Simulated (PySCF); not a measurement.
**QCISD(T)/STO-3G run of SnH2 (SMILES [H][Sn][H])**

What is the energy change on altering one bond length of SnH2 at QCISD(T)/STO-3G? The job is set up through a Python script.

Program for the calculation: PySCF 2.14.0.

10 further runs of the same task are left out: 1 that didn't finish, 9 set aside as unsound or not needed.

## 1. The molecule

The species is SnH2 (3 atoms), meant as a singlet with charge 0. As SMILES, `[H][Sn][H]`. The shape comes from GFN2-xTB, which is rough for such elements, and wasn't checked as a minimum.

Bond lengths: Sn1–H2 1.800 Å, Sn1–H3 1.800 Å. Angles: H2–Sn1–H3 87.0°.

## 2. The energy at QCISD(T)/STO-3G

File job.py:

```python
from pyscf import gto, cc

mol = gto.M(
    atom='''
Sn     0.009751    -0.016743    -1.644194
H      2.336609    -0.033580     0.836790
H     -2.346360     0.050323     0.807404
''',
    basis='sto-3g',
    charge=0,
    verbose=3,
    spin=0,
    unit='bohr',
    max_memory=1860,
)

mf = mol.RHF()
mf.conv_tol = 1e-10
mf.kernel()
if not mf.converged:
    mf = mf.newton().run(mf.mo_coeff, mf.mo_occ)

mycc = cc.QCISD(mf, frozen=18)
mycc.kernel()
e_t = mycc.qcisd_t()
e_tot = mycc.e_tot + e_t
print('E(%s) = %.9f' % ('QCISD(T)', e_tot))
```

Command:

```bash
$ OMP_NUM_THREADS=1 python job.py
```

Log:

```text
converged SCF energy = -5964.3726570853
E(QCISD) = -5964.425940703894  E_corr = -0.0532836185915183
QCISD(T) correction = -0.000159068956691582
E(QCISD(T)) = -5964.426099773
```

Wall time 0.48 s (1 thread of AMD EPYC 9R45 (Zen 5), shared host); peak memory 0.12 GiB.

## 3. The distorted shape at the same level

File calc.py:

```python
from pyscf import gto, scf, cc

molecule = gto.M(
    atom='Sn -0.241131 -0.007078 -1.132675; H 1.236480 -0.017770 0.442810; H -1.487931 0.028412 0.164655',
    spin=0,
    verbose=3,
    max_memory=1860,
    basis='sto-3g',
)

mf = scf.RHF(molecule)
mf.conv_tol = 1e-10
mf.kernel()
if not mf.converged:
    mf = mf.newton().run(mf.mo_coeff, mf.mo_occ)

mycc = cc.QCISD(mf, frozen=18)
mycc.kernel()
e_t = mycc.qcisd_t()
e_tot = mycc.e_tot + e_t
print('E = %.10f Eh' % e_tot)
```

Command:

```bash
$ OMP_NUM_THREADS=1 python calc.py
```

Log:

```text
converged SCF energy = -5964.32356288969
E(QCISD) = -5964.390448209851  E_corr = -0.06688532016629607
QCISD(T) correction = -0.000186107199471415
E = -5964.3906343171 Eh
```

Run time: 0.44 s. Hardware: 1 thread of AMD EPYC 9R45 (Zen 5), shared host; peak memory 0.1 GiB.

## 4. Summary of results

Level: QCISD(T)/STO-3G, 18 core orbitals frozen.

```
                                                          quantity           value
                                         first shape: total energy  -5964.42610 Eh
                 first shape: dipole moment (Hartree–Fock density)          0.08 D
                  first shape: HOMO energy (Hartree–Fock orbitals)        -5.11 eV
                  first shape: LUMO energy (Hartree–Fock orbitals)         4.51 eV
                first shape: HOMO–LUMO gap (Hartree–Fock orbitals)         9.62 eV
         first shape: correlation energy (18 core orbitals frozen)       -53.4 mEh
                                       first shape: (T) correction       -0.16 mEh
                                        first shape: T1 diagnostic           0.007
                                     distorted shape: total energy  -5964.39063 Eh
             distorted shape: dipole moment (Hartree–Fock density)          0.83 D
              distorted shape: HOMO energy (Hartree–Fock orbitals)        -5.14 eV
              distorted shape: LUMO energy (Hartree–Fock orbitals)         4.35 eV
            distorted shape: HOMO–LUMO gap (Hartree–Fock orbitals)         9.49 eV
     distorted shape: correlation energy (18 core orbitals frozen)       -67.1 mEh
                                   distorted shape: (T) correction       -0.19 mEh
                                    distorted shape: T1 diagnostic           0.010
energy change with the Sn1–H2 bond stretched from 1.800 to 2.160 Å        0.965 eV
```

In words: With the Sn1–H2 bond stretched from 1.800 to 2.160 Å the energy rises by 0.97 eV (22.3 kcal/mol). The first shape isn't relaxed at this level, so the change isn't measured from a minimum. The minimal basis adds a large error of its own. The triples (first shape) make up 0.3 % of the correlation energy. Relativity is left out (first shape) although the molecule holds a heavy atom. Mulliken charges (distorted shape) of the mean-field density run from -0.25 on H2 to +0.48 on Sn1. The triples (distorted shape) make up 0.3 % of the correlation energy. Relativity is left out (distorted shape) although the molecule holds a heavy atom.
